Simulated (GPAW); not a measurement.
GeW:

```
Ge W
1.0
     0.00000    2.57761    2.57761
     2.57761    0.00000    2.57761
     2.57761    2.57761    0.00000
Ge W
1 1
Direct
  0.50000 0.50000 0.50000
  0.00000 0.00000 0.00000
```

The cell was built by a generator and needn't be a form met in nature.

| Quantity | Value |
| --- | --- |
| Program | GPAW 26.7.0 |
| Task | relaxation of cell and atoms |
| Functional | RPBE |
| Potentials or basis | the program's PAW data sets (release 1.2.1) made for this functional |
| Cutoff | 600 eV |
| Basis | pw |
| k mesh | 8 × 8 × 8 |
| Occupations | fermi-dirac, width 0.05 eV |
| Spin | no spin polarisation |

At the start: pressure 3.4 GPa; volume 17.13 Å³/atom.

Question: How do energy, volume and symmetry change on relaxing?

Answer: Over 3 steps the energy falls by 3.6 meV/atom and the volume is 17.46 Å³/atom (+2.0 %); space group Fm-3m (No. 225, to 0.05 Å).

Step by step:
| step | energy change (eV) | largest force (eV/Å) | pressure (GPa) | volume (Å³) |
| --- | --- | --- | --- | --- |
| 1 | 0.0000 | 0.0000 | 3.41 | 34.25 |
| 2 | -0.0045 | 0.0000 | 2.03 | 34.52 |
| 3 | -0.0071 | 0.0000 | 0.05 | 34.93 |

Final structure:
```xyz
2
Lattice="0.0000 2.5944 2.5944 2.5944 0.0000 2.5944 2.5944 2.5944 0.0000" Properties=species:S:1:pos:R:3 pbc="T T T"
Ge    2.5944    2.5944    2.5944
W     0.0000    0.0000    0.0000
```

Caveat: the real-space grid changes only in steps as the cell moves.

The RPBE cell relaxation behind this (2 atoms in its input) took 32 s on one thread of Arm Neoverse V2. The host was shared with other jobs.
